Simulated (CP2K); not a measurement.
# CBrCl2F (bromodichlorofluoromethane): AM1

What is the vertical singlet–triplet gap of CBrCl2F (bromodichlorofluoromethane) at AM1? 

Program for the calculation: CP2K 2026.2.

7 further runs of the same task are left out: 5 that didn't finish, 2 set aside as unsound or not needed.

## (1) The structure to begin with

The species is CBrCl2F (5 atoms), meant as a singlet with charge 0. As SMILES, `FC(Cl)(Cl)Br`. The shape is that of a PBE0-D4/def2-TZVP optimisation.

Bond lengths: F1–C2 1.332 Å, C2–Cl3 1.756 Å, C2–Cl4 1.756 Å, C2–Br5 1.940 Å. Angles: F1–C2–Cl3 108.7°, F1–C2–Cl4 108.7°, F1–C2–Br5 108.1°, Cl3–C2–Cl4 110.6°, Cl3–C2–Br5 110.4°, Cl4–C2–Br5 110.4°.

## (2) The energy at AM1

Input file molecule.xyz:

```xyz
5

F     -0.145400     0.066000     1.392100
C     -0.007200    -0.045400     0.072100
Cl     1.255600    -1.218600    -0.263900
Cl    -1.537300    -0.570800    -0.611000
Br     0.484000     1.695200    -0.630600
```

Input file mol.inp:

```
&GLOBAL
   PROJECT_NAME mol
   RUN_TYPE ENERGY
   PRINT_LEVEL MEDIUM
&END GLOBAL

&FORCE_EVAL
   METHOD QUICKSTEP
   &DFT
      CHARGE 0
      MULTIPLICITY 1
      &QS
         METHOD AM1
         EPS_DEFAULT 1.0E-10
         &SE
            &COULOMB
               CUTOFF [angstrom] 50
               RC_RANGE [angstrom] 0
            &END COULOMB
            &EXCHANGE
               CUTOFF [angstrom] 50
               RC_RANGE [angstrom] 0
            &END EXCHANGE
         &END SE
      &END QS
      ! cluster boundary conditions
      &POISSON
         PERIODIC NONE
         POISSON_SOLVER ANALYTIC
      &END POISSON
      ! SCF settings
      &SCF
         SCF_GUESS ATOMIC
         EPS_SCF 1.0E-07
         MAX_SCF 30
         &OT ON
            MINIMIZER DIIS
            PRECONDITIONER FULL_ALL
         &END OT
         &OUTER_SCF
            EPS_SCF 1.0E-07
            MAX_SCF 5
         &END OUTER_SCF
      &END SCF
      &PRINT
         &MOMENTS
            PERIODIC F
            REFERENCE COM
            MAX_MOMENT 1
         &END MOMENTS
         &MO_CUBES
            NLUMO 5
            NHOMO -1
            WRITE_CUBE F
         &END MO_CUBES
         &HIRSHFELD OFF
         &END HIRSHFELD
      &END PRINT
   &END DFT
   &SUBSYS
      ! vacuum box
      &CELL
         ABC [angstrom] 10.8 10.9 10
         PERIODIC NONE
      &END CELL
      &TOPOLOGY
         COORD_FILE_NAME molecule.xyz
         COORD_FILE_FORMAT XYZ
         &CENTER_COORDINATES
         &END CENTER_COORDINATES
      &END TOPOLOGY
   &END SUBSYS
&END FORCE_EVAL
```

The run is started by

```console
$ OMP_NUM_THREADS=1 cp2k.psmp mol.inp > mol.out
```

Standard output:

```text
CP2K| version string:                                       CP2K version 2026.2
[...]
 GLOBAL| Method name                                                        CP2K
[...]
 GLOBAL| Run type                                                         ENERGY
[...]
                             - Atoms:                                          5
[...]
                             - Spherical basis functions:                     20
[...]
 Number of electrons:                                                         32
[...]
     1 OT DIIS     0.15E+00    0.0     0.33842936       -59.0701384156 -5.91E+01
[...]
    10 OT DIIS     0.15E+00    0.0     0.00000008       -62.9689582778 -8.17E-13
  *** SCF run converged in    10 steps ***
  Core-core repulsion energy [eV]:                           2291.91887517094619
  Core Hamiltonian energy [eV]:                             -2821.47125845085429
  Two-electron integral energy [eV]:                        -2367.84022293021917
  Electronic energy [eV]:                                   -4005.39136991596388
  Total energy [eV]:                                        -1713.47249474501791
  Atomic reference energy [eV]:                              1711.72089367060585
  Heat of formation [kcal/mol]:                               -40.39288355920247
[...]
 SE_DIPOLE| Moment [Debye]         -0.09398604      -0.21543966       0.35583127
 SE_DIPOLE| Derivative [a.u.]       0.00000000       0.00000000       0.00000000
 *** WARNING in qs_scf_post_se.F:140 :: Printing of MO cube files not ***
 *** implemented for Semi-Empirical method.                           ***
 ENERGY| Total FORCE_EVAL ( QS ) energy [hartree]            -62.968958277811907
[...]
```

It took 0.4 s on 1 thread of Arm Neoverse V2, shared host.

## (3) The triplet at the same level

molecule.xyz is that of step 2.

Input file calc.inp:

```
&GLOBAL
   PROJECT calc
   RUN_TYPE ENERGY
   PRINT_LEVEL MEDIUM
&END GLOBAL
&FORCE_EVAL
   METHOD QUICKSTEP
   &DFT
      MULTIPLICITY 3
      SPIN_POLARIZED T
      # Quickstep
      &QS
         METHOD AM1
         EPS_DEFAULT 1.0E-10
         &SE
            &COULOMB
               CUTOFF [angstrom] 50
               RC_RANGE [angstrom] 0
            &END COULOMB
            &EXCHANGE
               CUTOFF [angstrom] 50
               RC_RANGE [angstrom] 0
            &END EXCHANGE
         &END SE
      &END QS
      &POISSON
         PERIODIC NONE
         POISSON_SOLVER ANALYTIC
      &END POISSON
      # self-consistent field
      &SCF
         SCF_GUESS ATOMIC
         EPS_SCF 1.0E-07
         MAX_SCF 30
         &OT
            MINIMIZER DIIS
            PRECONDITIONER FULL_ALL
         &END OT
         &OUTER_SCF
            EPS_SCF 1.0E-07
            MAX_SCF 5
         &END OUTER_SCF
      &END SCF
      &PRINT
         &MOMENTS
            PERIODIC F
            REFERENCE COM
            MAX_MOMENT 1
         &END MOMENTS
         &MO_CUBES
            NLUMO 5
            NHOMO -1
            WRITE_CUBE F
         &END MO_CUBES
         &HIRSHFELD OFF
         &END HIRSHFELD
      &END PRINT
   &END DFT
   # atoms, cell and kinds
   &SUBSYS
      # box in angstrom
      &CELL
         ABC 10.8 10.9 10
         PERIODIC NONE
      &END CELL
      &TOPOLOGY
         COORD_FILE_NAME molecule.xyz
         COORD_FILE_FORMAT XYZ
         &CENTER_COORDINATES
         &END CENTER_COORDINATES
      &END TOPOLOGY
   &END SUBSYS
&END FORCE_EVAL
```

The run is started by

```console
$ OMP_NUM_THREADS=1 cp2k.psmp -i calc.inp -o calc.out
```

Standard output:

```text
CP2K| version string:                                       CP2K version 2026.2
[...]
 GLOBAL| Method name                                                        CP2K
[...]
 GLOBAL| Run type                                                         ENERGY
[...]
                             - Atoms:                                          5
[...]
                             - Spherical basis functions:                     20
[...]
 Number of electrons:                                                         17
[...]
     1 OT DIIS     0.15E+00    0.0     0.14089946       -59.4755104262 -5.95E+01
[...]
    10 OT DIIS     0.15E+00    0.0     0.00000009       -62.8934371378 -2.58E-10
  *** SCF run converged in    10 steps ***
  Core-core repulsion energy [eV]:                           2291.91887517094619
  Core Hamiltonian energy [eV]:                             -2813.25946167949405
  Two-electron integral energy [eV]:                        -2380.15374701297787
  Electronic energy [eV]:                                   -4003.33633518598299
  Total energy [eV]:                                        -1711.41746001503680
  Atomic reference energy [eV]:                              1711.72089367060585
  Heat of formation [kcal/mol]:                                 6.99734688246011
[...]
 SE_DIPOLE| Moment [Debye]         -0.78023030      -2.80517035       1.04167092
 SE_DIPOLE| Derivative [a.u.]       0.00000000       0.00000000       0.00000000
 *** WARNING in qs_scf_post_se.F:140 :: Printing of MO cube files not ***
 *** implemented for Semi-Empirical method.                           ***
 ENERGY| Total FORCE_EVAL ( QS ) energy [hartree]            -62.893437137806160
[...]
```

It took 0.97 s on 1 thread of Arm Neoverse V2, shared host.

## (4) Summary of results

At AM1:

| quantity | value |
| --- | --- |
| singlet: total energy | -62.96896 Eh |
| singlet: dipole moment | 0.43 D |
| singlet: heat of formation | -40.4 kcal/mol |
| triplet: total energy | -62.89344 Eh |
| triplet: dipole moment | 3.09 D |
| triplet: heat of formation | 7.0 kcal/mol |
| vertical energy of the triplet above the singlet | 2.055 eV |

What this shows: At this shape the triplet lies 2.06 eV (47 kcal/mol) above the singlet.
